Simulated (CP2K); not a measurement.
Settings test, CP2K on CsBr

Simulated with CP2K 2026.2. This is a test of settings. The cell was built from a prototype and was relaxed with r2SCAN in plane waves (unnamed code). Not every such cell is a known phase. All runs are without spin polarisation.

The symmetry is Fm-3m (No. 225, cubic); conventional cell a = 7.314 Å, 48.91 Å³ an atom. Around Cs lie 6 Br at 3.66 Å; around Br lie 6 Cs at 3.66 Å.

The base run uses PBE in the SZV-MOLOPT-SR basis.

```
&GLOBAL
 PROJECT run
 RUN_TYPE ENERGY_FORCE
 PRINT_LEVEL LOW
&END GLOBAL
&FORCE_EVAL
 METHOD QS
 STRESS_TENSOR ANALYTICAL
 &DFT
  BASIS_SET_FILE_NAME BASIS_MOLOPT
  POTENTIAL_FILE_NAME GTH_POTENTIALS
  &QS
   EXTRAPOLATION USE_GUESS
  &END QS
  &MGRID
   CUTOFF 350
   REL_CUTOFF 50
  &END MGRID
  &XC
   &XC_FUNCTIONAL PBE
   &END XC_FUNCTIONAL
  &END XC
  &KPOINTS
   SCHEME MONKHORST-PACK 5 5 5
   SYMMETRY F
   FULL_GRID F
  &END KPOINTS
  &SCF
   ADDED_MOS 8
   EPS_SCF 1e-6
   MAX_SCF 80
   &DIAGONALIZATION
   &END DIAGONALIZATION
   &MIXING
    METHOD BROYDEN_MIXING
    ALPHA 0.3
   &END MIXING
   &SMEAR
    METHOD FERMI_DIRAC
    ELECTRONIC_TEMPERATURE [K] 232
   &END SMEAR
   &PRINT
    &ITERATION_INFO
    &END ITERATION_INFO
   &END PRINT
  &END SCF
  &PRINT
   &BAND_STRUCTURE
    FILE_NAME bands.bs
    ADDED_MOS 6
    &KPOINT_SET
     UNITS B_VECTOR
     SPECIAL_POINT 0.00000000 0.00000000 0.00000000
     NPOINTS 0
    &END KPOINT_SET
    &KPOINT_SET
     UNITS B_VECTOR
     SPECIAL_POINT 0.50000000 0.00000000 0.50000000
     NPOINTS 0
    &END KPOINT_SET
    &KPOINT_SET
     UNITS B_VECTOR
     SPECIAL_POINT 0.62500000 0.25000000 0.62500000
     NPOINTS 0
    &END KPOINT_SET
    &KPOINT_SET
     UNITS B_VECTOR
     SPECIAL_POINT 0.37500000 0.37500000 0.75000000
     NPOINTS 0
    &END KPOINT_SET
    &KPOINT_SET
     UNITS B_VECTOR
     SPECIAL_POINT 0.50000000 0.50000000 0.50000000
     NPOINTS 0
    &END KPOINT_SET
    &KPOINT_SET
     UNITS B_VECTOR
     SPECIAL_POINT 0.50000000 0.25000000 0.75000000
     NPOINTS 0
    &END KPOINT_SET
   &END BAND_STRUCTURE
  &END PRINT
 &END DFT
 &SUBSYS
  &CELL
   A 5.17172478 0.00000000 0.00000000
   B 2.58586239 4.47884504 0.00000000
   C 2.58586239 1.49294835 4.22269560
  &END CELL
  &COORD
   SCALED
   Cs 0.00000000 -0.00000000 -0.00000000
   Br 0.50000000 0.50000000 0.50000000
  &END COORD
  &KIND Cs
   BASIS_SET SZV-MOLOPT-SR-GTH
   POTENTIAL GTH-PBE
  &END KIND
  &KIND Br
   BASIS_SET SZV-MOLOPT-SR-GTH
   POTENTIAL GTH-PBE
  &END KIND
 &END SUBSYS
 &PRINT
  &STRESS_TENSOR
  &END STRESS_TENSOR
  &FORCES
  &END FORCES
 &END PRINT
&END FORCE_EVAL
```

Command: `cp2k.psmp -i run.inp`. It took 3.7 s on 2 threads of Arm Neoverse V2, with other jobs on the host, peak memory 0.26 GiB.

It converged with a gap of 3.16 eV and a pressure of 1.36 GPa (positive in compression). 

Each further run moved one setting: CUTOFF (density grid cutoff in Ry); ELECTRONIC_TEMPERATURE (smearing temperature in K); KPOINTS (Monkhorst-Pack mesh). Changes are from the base run, which isn't itself converged in every setting; energies of another Hamiltonian, functional, basis or charge aren't compared, and those at a high electronic temperature are mostly its entropy term. CP2K's gap is over the listed points.

```tsv
setting	how it ended	gap change (eV)	energy change (meV/atom)	pressure change (GPa)	time (s)
CUTOFF = 1000	converged	0.00	0.0	0.00	9.1
ELECTRONIC_TEMPERATURE = 1000	converged	0.00	0.0	0.00	3.7
ELECTRONIC_TEMPERATURE = 50	converged	0.00	0.0	0.00	3.6
KPOINTS = 2x2x2	converged	0.02	-19.5	-0.09	3.3
ELECTRONIC_TEMPERATURE = 3000	converged	0.00	-0.1	0.00	3.7
KPOINTS = 1x1x1 (poor on purpose)	converged	-0.88	1102.7	5.80	3
```

CUTOFF = 1000 changes nothing that matters here. ELECTRONIC_TEMPERATURE = 1000 changes nothing that matters here. ELECTRONIC_TEMPERATURE = 50 changes nothing that matters here. ELECTRONIC_TEMPERATURE = 3000 changes nothing that matters here.

The runs are scalar-relativistic, without spin-orbit coupling.
